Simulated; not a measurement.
# An O vacancy in rocksalt SrO, 63 atoms, charge 0, part 3 of 3

PAW. Earlier steps stand in the parts before.

### 5 HSE06 on the same atoms

Contents of in.yaml:

```yaml
crystal:
  lattice:
    - [10.245493, 0.000000, 0.000000]
    - [0.000000, 10.245493, 0.000000]
    - [0.000000, 0.000000, 10.245493]
  atoms:
    - { symbol: O, position: [0.250712, 0.003760, 0.000974] }
    - { symbol: O, position: [0.250628, 0.008665, 0.499356] }
    - { symbol: O, position: [0.248506, 0.501584, 0.002436] }
    - { symbol: O, position: [0.750674, 0.999326, 0.998851] }
    - { symbol: O, position: [0.750335, 0.999820, 0.498395] }
    - { symbol: O, position: [0.746193, 0.499245, 0.000939] }
    - { symbol: O, position: [0.741372, 0.499666, 0.499219] }
    - { symbol: O, position: [0.999377, 0.245988, 0.001008] }
    - { symbol: O, position: [0.999772, 0.241258, 0.499332] }
    - { symbol: O, position: [0.001704, 0.748294, 0.002496] }
    - { symbol: O, position: [0.124921, 0.624762, 0.559894] }
    - { symbol: O, position: [0.499445, 0.250476, 0.998839] }
    - { symbol: O, position: [0.499945, 0.250151, 0.498383] }
    - { symbol: O, position: [0.503873, 0.750525, 0.000908] }
    - { symbol: O, position: [0.508790, 0.750431, 0.499221] }
    - { symbol: O, position: [0.000659, 0.997775, 0.249507] }
    - { symbol: O, position: [0.001486, 0.996287, 0.747875] }
    - { symbol: O, position: [0.998403, 0.498191, 0.248549] }
    - { symbol: O, position: [0.987843, 0.487656, 0.764925] }
    - { symbol: O, position: [0.500215, 0.000049, 0.249655] }
    - { symbol: O, position: [0.501929, 0.001744, 0.748067] }
    - { symbol: O, position: [0.497953, 0.500466, 0.249387] }
    - { symbol: O, position: [0.496486, 0.501302, 0.747772] }
    - { symbol: O, position: [0.249466, 0.251910, 0.249004] }
    - { symbol: O, position: [0.248748, 0.253748, 0.747507] }
    - { symbol: O, position: [0.251621, 0.751454, 0.249029] }
    - { symbol: O, position: [0.262343, 0.762164, 0.765041] }
    - { symbol: O, position: [0.749910, 0.249748, 0.249552] }
    - { symbol: O, position: [0.748234, 0.248049, 0.747889] }
    - { symbol: O, position: [0.752057, 0.749306, 0.248947] }
    - { symbol: O, position: [0.753914, 0.748555, 0.747456] }
    - { symbol: Sr, position: [0.000658, 0.997235, 0.996760] }
    - { symbol: Sr, position: [0.999087, 0.008370, 0.499861] }
    - { symbol: Sr, position: [0.997795, 0.497703, 0.000450] }
    - { symbol: Sr, position: [0.982670, 0.482540, 0.493474] }
    - { symbol: Sr, position: [0.500890, 0.000835, 0.998216] }
    - { symbol: Sr, position: [0.503250, 0.003146, 0.499548] }
    - { symbol: Sr, position: [0.497343, 0.500553, 0.996797] }
    - { symbol: Sr, position: [0.508455, 0.498964, 0.499912] }
    - { symbol: Sr, position: [0.249516, 0.252540, 0.996792] }
    - { symbol: Sr, position: [0.250917, 0.241501, 0.499794] }
    - { symbol: Sr, position: [0.252335, 0.752136, 0.000619] }
    - { symbol: Sr, position: [0.267387, 0.767242, 0.494161] }
    - { symbol: Sr, position: [0.749186, 0.249000, 0.998145] }
    - { symbol: Sr, position: [0.746853, 0.246639, 0.499592] }
    - { symbol: Sr, position: [0.752741, 0.749301, 0.996800] }
    - { symbol: Sr, position: [0.741679, 0.750742, 0.499845] }
    - { symbol: Sr, position: [0.250138, 0.002288, 0.245866] }
    - { symbol: Sr, position: [0.250787, 0.000969, 0.752313] }
    - { symbol: Sr, position: [0.247146, 0.502569, 0.243747] }
    - { symbol: Sr, position: [0.239079, 0.511070, 0.744343] }
    - { symbol: Sr, position: [0.751327, 0.998619, 0.247622] }
    - { symbol: Sr, position: [0.752586, 0.997495, 0.749307] }
    - { symbol: Sr, position: [0.747559, 0.499834, 0.245674] }
    - { symbol: Sr, position: [0.749176, 0.499260, 0.752216] }
    - { symbol: Sr, position: [0.999930, 0.247385, 0.245649] }
    - { symbol: Sr, position: [0.999349, 0.248971, 0.752186] }
    - { symbol: Sr, position: [0.002677, 0.746992, 0.243737] }
    - { symbol: Sr, position: [0.011215, 0.738897, 0.744327] }
    - { symbol: Sr, position: [0.498723, 0.251150, 0.247607] }
    - { symbol: Sr, position: [0.497573, 0.252398, 0.749323] }
    - { symbol: Sr, position: [0.502401, 0.749915, 0.245897] }
    - { symbol: Sr, position: [0.501041, 0.750606, 0.752343] }
  symmetry: { detect: false }
kpoints:
  mp_grid: { grid: [1, 1, 1], shift: [0.25, 0.25, 0.25] }
hamiltonian:
  xc: hse06
scf:
  occupations: { method: fermi_dirac, width: 0.01 }
output:
  forces: true
  eigenvalues: true
  populations: true
  eigenstates: { kpoints: [[0.25, 0.25, 0.25]], e_range: [-6.0, 6.0], localisation: true }
```

Started as:

```console
$ dft run in.yaml --threads 8 --pin off --max-ram 118750MiB --runs-dir r --events-out ev --progress --plain --backend cuda --devices 0, --max-vram 170GiB
```

Only the run's report was kept, not its log:

```
                   item             value
            plane waves             21079
               k points                 1
                  bands               316
              electrons               506
         SCF iterations                27
   outer exchange loops                 2
       free energy (eV)      -131168.7170
E at zero smearing (eV)      -131168.7170
      Fermi energy (eV)            11.403
   largest force (eV/Å)  0.107 on atom 35
```

Wall time 14 s (1 × NVIDIA GB200 with 8 threads of Arm Neoverse-V2, shared host); peak host memory 3.3 GiB.

Top filled level 10.972 eV, lowest empty level 11.835 eV: 0.86 eV apart at the single k point (¼, ¼, ¼). This point lies off Γ, so the spacing can exceed the gap by much.

Frontier states and how far they spread:

```
level (eV)  spin  filling  atoms sharing it  main element  its share  largest atom
      0.00  both     2.00              15.5            Sr       0.72    O11 (0.11)
      0.86  both     0.00              13.7            Sr       0.73    O11 (0.12)
      1.20  both     0.00              55.1            Sr       0.66             –
      1.22  both     0.00              57.4            Sr       0.65             –
      1.32  both     0.00              54.8            Sr       0.64             –
```

### 6 Summary of results

This closing draws on all 3 parts.

| level | time | top filled to lowest empty (eV) |
| --- | --- | --- |
| PBEsol, relaxation | 2.8 s (GPU) | 0.68 |
| HSE06 | 13 s (GPU) | 1.55 |
| HSE06, at the band's top | 14 s (GPU) | 0.86 |

| quantity | value |
| --- | --- |
| relaxation | 2 recorded steps, 0.31 eV gained |
| largest shift | 0.08 Å (Sr39 and others alike) |
| barrier forwards, backwards | 2.62, 2.62 eV |
| jump | O by 3.65 Å |
| band iterations | 19 |
| top less start by HSE06 | 3.20 eV |

Relaxation gains 0.31 eV, with shifts up to 0.08 Å (Sr39 and others alike). Part of this undoes the random shake of the start. The PBEsol barrier is 2.62 eV forwards and 2.62 eV back, about 101 times kT at 300 K. The cell's size and k points aren't converged for it. The program's check left the order of the top open. On the same two geometries HSE06 gives 3.20 eV. At the same k points, PBEsol gives a spacing 0.87 eV smaller than the 1.55 eV of HSE06. In a defect cell this spacing can involve defect levels, so it need not be the gap.
